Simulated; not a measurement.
**In2S: further runs on a relaxed guess**

The task, for In2S: see how the gap depends on the functional.

Program: an electronic-structure code. Level of theory: DFT PBE, scalar-relativistic, plane waves, PAW, unless a step names another level. These are calculated values, not measurements.

1 further run of the same task is left out (set aside as unsound or not needed).

## (1) The starting structure

It takes space group P-3m1 (No. 164, trigonal). Conventional cell: a = 4.056 Å, b = 4.056 Å, c = 5.653 Å, α = 90.00°, β = 90.00°, γ = 120.00°. In (site symmetry 3m) has 3 S at 2.87 Å as nearest neighbours. Around S (site symmetry -3m) lie 6 In at 2.87 Å.

As a file:

```cif
data_structure
_symmetry_space_group_name_H-M 'P 1'
_symmetry_Int_Tables_number 1
_cell_length_a 4.0563
_cell_length_b 4.0563
_cell_length_c 5.6531
_cell_angle_alpha 90.000
_cell_angle_beta 90.000
_cell_angle_gamma 120.000
_cell_volume 80.55
loop_
_atom_site_label
_atom_site_type_symbol
_atom_site_fract_x
_atom_site_fract_y
_atom_site_fract_z
_atom_site_occupancy
In1 In 0.33333 0.66667 0.29370 1
In2 In 0.66667 0.33333 0.70630 1
S1 S 0.00000 0.00000 0.00000 1
```

It is the end of an earlier relaxation with the same method, from a database cell with other species swapped in; it needn't be the stable form of this composition. At a tolerance of 0.05 Å it has space group P-3m1 (No. 164); it has 26.85 Å³/atom, an uncorrected energy of -0.30 eV/atom over the elements and, on its mesh, gap none (metal).

## (2) The same geometry with r2SCAN

Contents of input.yaml:

```yaml
crystal:
  lattice:
    - [4.0563262142, 0.0, 0.0]
    - [-2.0281631071, 3.5128815475, 0.0]
    - [0.0, 0.0, 5.6530623542]
  atoms:
    - { symbol: In, position: [0.3333333333, 0.6666666667, 0.2937047316] }
    - { symbol: In, position: [0.6666666667, 0.3333333333, 0.7062952684] }
    - { symbol: S, position: [0.0, 0.0, 0.0] }
basis:
  ecutwfc: 500
kpoints:
  mp_grid: { grid: [12, 12, 10] }
  band_path:
    path:
      - [[0.0, 0.0, 0.0], [0.5, 0.0, 0.0], [0.33333333, 0.33333333, 0.0], [0.0, 0.0, 0.0], [0.0, 0.0, 0.5], [0.5, 0.0, 0.5], [0.33333333, 0.33333333, 0.5], [0.0, 0.0, 0.5]]
      - [[0.5, 0.0, 0.5], [0.5, 0.0, 0.0]]
      - [[0.33333333, 0.33333333, 0.5], [0.33333333, 0.33333333, 0.0]]
    npoints: 14
hamiltonian:
  xc: r2scan
scf:
  occupations: { method: gaussian, width: 0.1 }
  n_extra_bands: 7
output:
  forces: true
  stress: true
  eigenvalues: true
  populations: true
  dos: { projected: true, de: 0.02, nscf_kmesh: { grid: [15, 15, 12] } }
  bader: true
```

Command:

```bash
dft run input.yaml --threads 1 --pin off --max-ram 2560MiB --backend cpu --events-out ev --progress --plain --runs-dir out
```

What it wrote:

```text
Warning: RAYON_NUM_THREADS=1 ignored (pool sized by the plan → 1); use --threads N
scf.n_extra_bands = 7 over 16 filled bands (N_el = 32.0): the run solves 23 bands
Engine: dft, x86_64-unknown-linux-gnu
Pseudopotentials: kind: paw
Pseudopotential: In, paw, valence charge 13, recommended cutoff 500 eV (meta_gga), In.paw
Pseudopotential: S, paw, valence charge 6, recommended cutoff 500 eV (meta_gga), S.paw
Functional definition: r2SCAN
  parameter k0 = 0.174
  parameter k1 = 0.065
  parameter a1 = 4.9479
  exchange = r2scan_x(k0 = k0, k1 = k1, a1 = a1)
  correlation = r2scan_c
Crystal: 3 atoms, lattice volume = 80.553 Å³
Basis set: ecut = 500 eV, 2091 PW (Γ), exchange–correlation on 120×120×180 points (64 copies of the dense FFT grid, shifted against one another)
Bands: 23, of which v1, the nominal top of the filled ones, is band 16 counted from 1 (15 counted from 0)
Symmetry: 12 space group operations
Space group: P-3m1 (ITA 164), of the structure as read, at distance tolerance 4.3e-5 Å
k-points: 162 of 1440
Non-local potential: In, projectors of the file, l = 0: 2, l = 1: 2, l = 2: 2, l = 3: 2
Non-local potential: S, projectors of the file, l = 0: 2, l = 1: 2, l = 2: 2
PAW form: soft (Blöchl's): semilocal exchange-correlation on the pseudo side does not see the compensation charge
PAW frozen core: In, regenerated for the run's functional (the file was generated under x = pbe(κ = 0.804, μ = 0.2195149727645171), c = pbe(β = 0.06672455060314922))
PAW frozen core: S, regenerated for the run's functional (the file was generated under x = pbe(κ = 0.804, μ = 0.2195149727645171), c = pbe(β = 0.06672455060314922))
PAW one-centre angular grid: In, 590 points (default); XC on 289 of its mesh's 2783 points in the sphere
PAW one-centre angular grid: S, 302 points (default); XC on 160 Gauss nodes
Initial density: superposition of atomic densities (neutral atoms: chi_scale 0, normalization atom), corrected by the library's trained network
Initial wavefunctions: pseudopotential atomic-orbital guess
Functional: x = r2scan, c = r2scan; τ floored in thin density (d = 2e-4 eV/Å³)
SCF iter   1: F=—  HF=-12130.575042 eV  |F-HF|=—  |Δ(HF+E_count)|=         —  Δρ=7.35e-3  dr2=3.22e-2  dr2_τ=2.55e-3  ethr=1.77e-3  ⟨swp⟩=6.9  Hψ=19274  notcnv=0  defer=1
preconditioner: auto → Kerker (q_TF=auto, 2.339 Å⁻¹)  [metal: Δε(μ)=0.006 eV  Ē_g=16.166 eV  σ=0.100 eV  W_gap=0.04  n_scr=22 (ndim 8)  ℏωp=23.4 eV  f_vac=0.000  D(μ)=1.03/eV (n_scr^D=2)]
SCF iter   2: F=—  HF=-12130.585889 eV  |F-HF|=—  |Δ(HF+E_count)|=   1.08e-2  Δρ=3.27e-3  dr2=7.70e-3  dr2_τ=2.77e-4  ethr=1.01e-4  ⟨swp⟩=2.6  Hψ=8162  notcnv=0  defer=251
SCF iter   3: F=—  HF=-12130.585995 eV  |F-HF|=—  |Δ(HF+E_count)|=   1.05e-4  Δρ=1.12e-3  dr2=1.33e-3  dr2_τ=2.12e-5  ethr=2.41e-5  ⟨swp⟩=2.0  Hψ=5934  notcnv=0  defer=251
SCF iter   4: F=—  HF=-12130.586157 eV  |F-HF|=—  |Δ(HF+E_count)|=   1.62e-4  Δρ=2.71e-4  dr2=1.05e-4  dr2_τ=1.83e-6  ethr=4.14e-6  ⟨swp⟩=2.1  Hψ=6030  notcnv=0  defer=251
SCF iter   5: F=—  HF=-12130.586168 eV  |F-HF|=—  |Δ(HF+E_count)|=   1.14e-5  Δρ=6.83e-5  dr2=8.04e-6  dr2_τ=7.24e-7  ethr=3.29e-7  ⟨swp⟩=3.0  Hψ=6028  notcnv=0  defer=251
SCF iter   6: F=—  HF=-12130.586172 eV  |F-HF|=—  |Δ(HF+E_count)|=   3.71e-6  Δρ=3.73e-5  dr2=1.88e-6  dr2_τ=5.62e-8  ethr=2.51e-8  ⟨swp⟩=2.9  Hψ=6057  notcnv=0  defer=251
SCF iter   7: F=—  HF=-12130.586172 eV  |F-HF|=—  |Δ(HF+E_count)|=   1.89e-7  Δρ=8.09e-6  dr2=1.09e-7  dr2_τ=1.64e-9  ethr=5.89e-9  ⟨swp⟩=3.0  Hψ=6081  notcnv=0  defer=251
SCF iter   8: F=-12130.586172 eV  HF=-12130.586172 eV  |F-HF|=2.78e-9  |Δ(HF+E_count)|=   2.85e-8  Δρ=2.49e-6  dr2=1.21e-8  dr2_τ=9.06e-11  ethr=3.13e-10  ⟨swp⟩=8.9  Hψ=15999  notcnv=0
SCF 1 converged in 8 iterations: F = -12130.586172 eV  dr2 = 1.21e-8
NSCF: frozen V_eff on 129 k-points
NSCF: frozen V_eff on 284 k-points
SCF converged after 8 iterations
Free energy (F): -12130.586172 eV
Harris-Foulkes:  -12130.586172 eV  (|F-HF|=2.78e-9)
Internal energy: -12130.580944 eV  (E = F + TS)
E sigma→0 (E₀):  -12130.583558 eV
Entropy (-TS):   -0.005228 eV (-1.743 meV/atom)
Fermi energy:    8.178162 eV
--- Per-component energies (eV) ---
  E_band       = -114.884435
  E_kinetic    = 585.980165
  E_local      = -2526.207352  (includes V_loc(G=0)·N_el)
  E_nonlocal   = 762.014259
  E_hartree    = 985.531255
  E_xc         = -494.221717
  E_vxc        = -308.283136  (∫ρ·V_xc dr)
  E_paw        = -8970.966907  (= ΣΔE_a)
  E_vpaw       = -618.835955  (= ΣTr[D̂ρ^β])
  E_aug_tail   = 0.000016  (compensation charges beyond the density's cutoff)
  E_vtau       = 19.383416  (kinetic-family band-sum trace: ∫τ·v_τ [+ j·A + Jᵃ·Aᵃ] dr)
  E_ewald      = -2474.531987
  E_core_change = 1.821325  (= ΣΔE_core)
  E_smearing   = -0.005228  (= −TS)
  E_closure    = -0.000000  (closes the sum)
  Σ components = -12130.586172   (vs F -12130.586172, Δ=0.00e0)
--- Forces (eV/Å), atoms counted from 1 ---
  atom   1  In     0.00000000     0.00000000     0.02078738
  atom   2  In     0.00000000     0.00000000    -0.02078738
  atom   3  S      0.00000000     0.00000000     0.00000000
  max |Σ_I F_I| component: 3.70e-17 eV/Å
--- Stress (GPa, compression-positive) ---
       -1.235290      -0.000000       0.000000
       -0.000000      -1.235290       0.000000
        0.000000      -0.000000      -1.588290
  P = ⅓ Tr σ = -1.3530 GPa (-13.530 kbar)
--- Band table (eV; the first three rows and the last of 162) ---
  k-point 0: bands = ["-7.3474", "-7.3474", "-7.2880", "-7.2817", "-7.2817", "-7.1911", "-7.1911", "-7.1725", "-7.1120", "-7.1120", "-6.2533", "1.4423", "2.1699", "5.4077", "5.4077", "9.0181", "9.8955", "11.2998", "11.2998", "15.0706", "15.0726", "15.0726", "16.5072"]
  k-point 1: bands = ["-7.3499", "-7.3499", "-7.2876", "-7.2814", "-7.2814", "-7.1898", "-7.1898", "-7.1722", "-7.1110", "-7.1110", "-6.2471", "1.0922", "2.6070", "5.4070", "5.4070", "8.6923", "10.1813", "11.3542", "11.3542", "14.8548", "14.8548", "15.0889", "15.9604"]
  k-point 2: bands = ["-7.3556", "-7.3556", "-7.2866", "-7.2820", "-7.2820", "-7.1853", "-7.1853", "-7.1714", "-7.1089", "-7.1089", "-6.2307", "0.6225", "3.3371", "5.4050", "5.4050", "8.0834", "10.6823", "11.5151", "11.5151", "14.3647", "14.3647", "15.1552", "15.1958"]
  k-point 161: bands = ["-7.4554", "-7.3499", "-7.3002", "-7.3002", "-7.2533", "-7.2179", "-7.2179", "-7.1731", "-7.1385", "-7.1385", "-5.0360", "2.3794", "2.3794", "3.7083", "4.5942", "4.5942", "10.4089", "11.3244", "11.3244", "12.4166", "13.6995", "13.6995", "16.8985"]
--- Löwdin populations: 3 sites ---
  site symbol       q [e]
     0     In     12.8123
     1     In     12.8123
     2      S      6.3143
  spilling = 0.001908 (of n_electrons = 32.000000)
--- Bader charges: 3 sites ---
  site symbol  charge [e]  shift [e]
     0     In      0.5406     0.0000
     1     In      0.5406     0.0000
     2      S     -1.0812     0.0000
  estimated error of the sums over rays = 2.7e-4 e
```

Wall time 49 s (1 thread of Intel Xeon 6975P-C (Granite Rapids), shared host); peak memory 0.82 GiB.

Site by site:

```
atom  Löwdin electrons  Bader charge (e)  Bader volume (Å³)
 In1             12.81             +0.54               26.5
 In2             12.81             +0.54               26.5
  S3              6.31             -1.08               27.6
```

bands.tsv at the labelled points (eV, zero at the Fermi level; the bands nearest the Fermi level):

| point | band 13 | band 14 | band 15 | band 16 | band 17 | band 18 | band 19 | band 20 |
| --- | --- | --- | --- | --- | --- | --- | --- | --- |
| Γ | -6.01 | -2.77 | -2.77 | 0.84 | 1.72 | 3.12 | 3.12 | 6.89 |
| M | -4.15 | -3.62 | -3.55 | -2.55 | -0.65 | 3.18 | 3.58 | 4.05 |
| K | -6.28 | -3.90 | -1.75 | -1.75 | -0.06 | 0.50 | 0.50 | 5.40 |
| Γ | -6.01 | -2.77 | -2.77 | 0.84 | 1.72 | 3.12 | 3.12 | 6.89 |
| A | -2.78 | -2.78 | -2.40 | -2.35 | 4.10 | 4.17 | 4.17 | 4.76 |
| L | -5.13 | -5.07 | -3.44 | -0.68 | 0.30 | 1.84 | 3.12 | 4.36 |
| H | -5.80 | -4.47 | -3.58 | -3.58 | 2.23 | 3.15 | 3.15 | 4.24 |
| A | -2.78 | -2.78 | -2.40 | -2.35 | 4.10 | 4.17 | 4.17 | 4.76 |
| L | -5.13 | -5.07 | -3.44 | -0.68 | 0.30 | 1.84 | 3.12 | 4.36 |
| M | -4.15 | -3.62 | -3.55 | -2.55 | -0.65 | 3.18 | 3.58 | 4.05 |
| H | -5.80 | -4.47 | -3.58 | -3.58 | 2.23 | 3.15 | 3.15 | 4.24 |
| K | -6.28 | -3.90 | -1.75 | -1.75 | -0.06 | 0.50 | 0.50 | 5.40 |

States per cell in windows of 1 eV, from dos.tsv and pdos.tsv (zero at the Fermi level):

```
from  to  total  In 5s  In 5p  S 3p
  -8  -7   0.49   0.25   0.12  0.11
  -7  -6   1.52   0.67   0.28  0.52
  -6  -5   1.52   0.52   0.26  0.69
  -5  -4   1.25   0.20   0.30  0.71
  -4  -3   2.35   0.25   0.58  1.49
  -3  -2   1.18   0.24   0.31  0.61
  -2  -1   0.91   0.38   0.24  0.25
  -1   0   0.73   0.30   0.22  0.17
   0   1   1.06   0.19   0.67  0.11
   1   2   1.68   0.22   1.12  0.18
   2   3   2.04   0.28   1.28  0.32
   3   4   1.31   0.12   0.86  0.14
   4   5   1.46   0.07   0.91  0.08
   5   6   2.55   0.06   1.62  0.19
```

Below -8 eV lie 22 or so more states.

## (3) Variant: xc pbe

Contents of input.yaml:

```yaml
crystal:
  lattice:
    - [4.0563262142, 0.0, 0.0]
    - [-2.0281631071, 3.5128815475, 0.0]
    - [0.0, 0.0, 5.6530623542]
  atoms:
    - { symbol: In, position: [0.3333333333, 0.6666666667, 0.2937047316] }
    - { symbol: In, position: [0.6666666667, 0.3333333333, 0.7062952684] }
    - { symbol: S, position: [0.0, 0.0, 0.0] }
basis:
  ecutwfc: 500
kpoints:
  mp_grid: { grid: [12, 12, 10] }
hamiltonian:
  xc: pbe
scf:
  occupations: { method: gaussian, width: 0.1 }
output:
  forces: true
  eigenvalues: true
  stress: true
```

Command:

```bash
dft run input.yaml --threads 1 --pin off --max-ram 2560MiB --backend cpu --events-out ev --progress --plain --runs-dir out
```

What it wrote:

```text
Warning: RAYON_NUM_THREADS=1 ignored (pool sized by the plan → 1); use --threads N
[... 2 set-up lines as earlier in the session ...]
Pseudopotential: In, paw, valence charge 13, recommended cutoff 420 eV (normal), In.paw
Pseudopotential: S, paw, valence charge 6, recommended cutoff 420 eV (normal), S.paw
Functional definition: PBE
  parameter kappa = 0.804
  parameter beta = 0.06672455060314922
  exchange = pbe_x(kappa = kappa, mu = beta*pi^2/3)
  correlation = pbe_c(beta = beta)
Crystal: 3 atoms, lattice volume = 80.553 Å³
Basis set: ecut = 500 eV, 2091 PW (Γ), exchange–correlation on 60×60×90 points (8 copies of the dense FFT grid, shifted against one another)
Bands: 20, of which v1, the nominal top of the filled ones, is band 16 counted from 1 (15 counted from 0)
[... 2 set-up lines as earlier in the session ...]
k-points: 162 of 1440
[... 3 set-up lines as earlier in the session ...]
PAW one-centre angular grid: In, 590 points (default); XC on 64 Gauss nodes
PAW one-centre angular grid: S, 110 points (default); XC on 64 Gauss nodes
[... 2 set-up lines as earlier in the session ...]
Functional: x = pbe(κ = 0.804, μ = 0.2195149727645171), c = pbe(β = 0.06672455060314922)
SCF iter   1: F=—  HF=-12098.650831 eV  |F-HF|=—  |Δ(HF+E_count)|=         —  Δρ=1.17e-3  dr2=1.45e-3  ethr=1.77e-3  ⟨swp⟩=6.0  Hψ=15860  notcnv=0
preconditioner: auto → Kerker (q_TF=auto, 2.339 Å⁻¹)  [metal: Δε(μ)=0.029 eV  Ē_g=13.809 eV  σ=0.100 eV  W_gap=0.16  n_scr=22 (ndim 8)  ℏωp=23.4 eV  f_vac=0.000  D(μ)=1.04/eV (n_scr^D=2)]
SCF iter   2: F=—  HF=-12098.648840 eV  |F-HF|=—  |Δ(HF+E_count)|=   1.99e-3  Δρ=6.28e-4  dr2=4.07e-4  ethr=4.54e-6  ⟨swp⟩=2.0  Hψ=6570  notcnv=0
SCF iter   3: F=—  HF=-12098.648922 eV  |F-HF|=—  |Δ(HF+E_count)|=   8.18e-5  Δρ=3.58e-4  dr2=7.97e-5  ethr=1.27e-6  ⟨swp⟩=2.0  Hψ=5828  notcnv=0
SCF iter   4: F=—  HF=-12098.648900 eV  |F-HF|=—  |Δ(HF+E_count)|=   2.19e-5  Δρ=1.83e-4  dr2=2.52e-5  ethr=2.49e-7  ⟨swp⟩=2.0  Hψ=5747  notcnv=0
SCF iter   5: F=—  HF=-12098.648903 eV  |F-HF|=—  |Δ(HF+E_count)|=   2.50e-6  Δρ=5.24e-5  dr2=1.38e-6  ethr=7.87e-8  ⟨swp⟩=2.0  Hψ=5809  notcnv=0
SCF iter   6: F=-12098.648903 eV  HF=-12098.648903 eV  |F-HF|=1.50e-8  |Δ(HF+E_count)|=   2.10e-8  Δρ=1.07e-5  dr2=7.63e-8  ethr=3.13e-10  ⟨swp⟩=4.1  Hψ=14438  notcnv=0
SCF 1 converged in 6 iterations: F = -12098.648903 eV  dr2 = 7.63e-8
SCF converged after 6 iterations
Free energy (F): -12098.648903 eV
Harris-Foulkes:  -12098.648903 eV  (|F-HF|=1.50e-8)
Internal energy: -12098.643664 eV  (E = F + TS)
E sigma→0 (E₀):  -12098.646283 eV
Entropy (-TS):   -0.005238 eV (-1.746 meV/atom)
Fermi energy:    8.121114 eV
--- Per-component energies (eV) ---
  E_band       = -97.426705
  E_kinetic    = 586.652746
  E_local      = -2522.058081  (includes V_loc(G=0)·N_el)
  E_nonlocal   = 761.072136
  E_hartree    = 982.008975
  E_xc         = -528.397720
  E_vxc        = -286.202414  (∫ρ·V_xc dr)
  E_paw        = -8903.389749  (= ΣΔE_a)
  E_vpaw       = -600.909197  (= ΣTr[D̂ρ^β])
  E_aug_tail   = 0.000016  (compensation charges beyond the density's cutoff)
  E_ewald      = -2474.531987
  E_smearing   = -0.005238  (= −TS)
  E_closure    = -0.000000  (closes the sum)
  Σ components = -12098.648903   (vs F -12098.648903, Δ=0.00e0)
--- Forces (eV/Å), atoms counted from 1 ---
  atom   1  In     0.00000000     0.00000000    -0.00140409
  atom   2  In     0.00000000     0.00000000     0.00140409
  atom   3  S      0.00000000     0.00000000     0.00000000
  max |Σ_I F_I| component: 3.70e-17 eV/Å
--- Stress (GPa, compression-positive) ---
       -0.003738       0.000000       0.000000
        0.000000      -0.003738      -0.000000
        0.000000       0.000000      -0.014820
  P = ⅓ Tr σ = -0.0074 GPa (-0.074 kbar)
--- Band table (eV; the first three rows and the last of 162) ---
  k-point 0: bands = ["-6.6613", "-6.6613", "-6.6089", "-6.5950", "-6.5950", "-6.5104", "-6.5104", "-6.4982", "-6.4401", "-6.4401", "-5.4883", "1.7244", "2.4438", "5.7137", "5.7137", "8.8282", "9.7492", "11.1863", "11.1863", "14.7313"]
  k-point 1: bands = ["-6.6635", "-6.6635", "-6.6085", "-6.5948", "-6.5948", "-6.5091", "-6.5091", "-6.4979", "-6.4392", "-6.4392", "-5.4821", "1.3970", "2.8516", "5.7130", "5.7130", "8.5441", "10.0013", "11.2378", "11.2378", "14.5457"]
  k-point 2: bands = ["-6.6686", "-6.6686", "-6.6075", "-6.5957", "-6.5957", "-6.5048", "-6.5048", "-6.4970", "-6.4374", "-6.4374", "-5.4655", "0.9504", "3.5383", "5.7114", "5.7114", "7.9923", "10.4684", "11.3901", "11.3901", "14.0941"]
  k-point 161: bands = ["-6.7431", "-6.6625", "-6.6161", "-6.6161", "-6.5674", "-6.5351", "-6.5351", "-6.4927", "-6.4641", "-6.4641", "-4.3273", "2.6585", "2.6585", "4.0045", "4.7856", "4.7856", "10.3093", "11.1294", "11.1294", "12.0866"]
```

Wall time 9.2 s (1 thread of Intel Xeon 6975P-C (Granite Rapids), shared host); peak memory 0.56 GiB.

```
    run     ending   energy change  pressure (GPa)  gap (eV)  force (eV/Å)  cycles   time
 step 2  converged               -            -1.4      0.00          0.02       8   49 s
variant  converged  not comparable             0.0      0.00          0.00       6  9.2 s
```

Total energies don't compare across a change of functional; the pressure goes from -1.4 to 0.0 GPa. At this fixed cell a higher pressure means that this functional prefers a larger volume than the reference.

## (4) Comparison of the levels of theory

```
 level  gap (eV)  pressure (GPa)  CPU time  against the first
   PBE      0.00             0.0      30 s                × 1
r2SCAN      0.00            -1.4      49 s              × 1.6
```

All at the geometry relaxed with the first.

## (5) What came out

```
                          quantity                 value
                      gap (r2SCAN)          none (metal)
states at the Fermi level (r2SCAN)  0.82 per eV per cell
            Bader charges (r2SCAN)   In +0.54, S -1.08 e
```

What this shows: All levels find a metal. At this fixed cell r2SCAN gives -1.4 GPa, so it would relax to a smaller volume. The final runs have no spin polarisation, so no magnetic state was tried and one may lie lower.
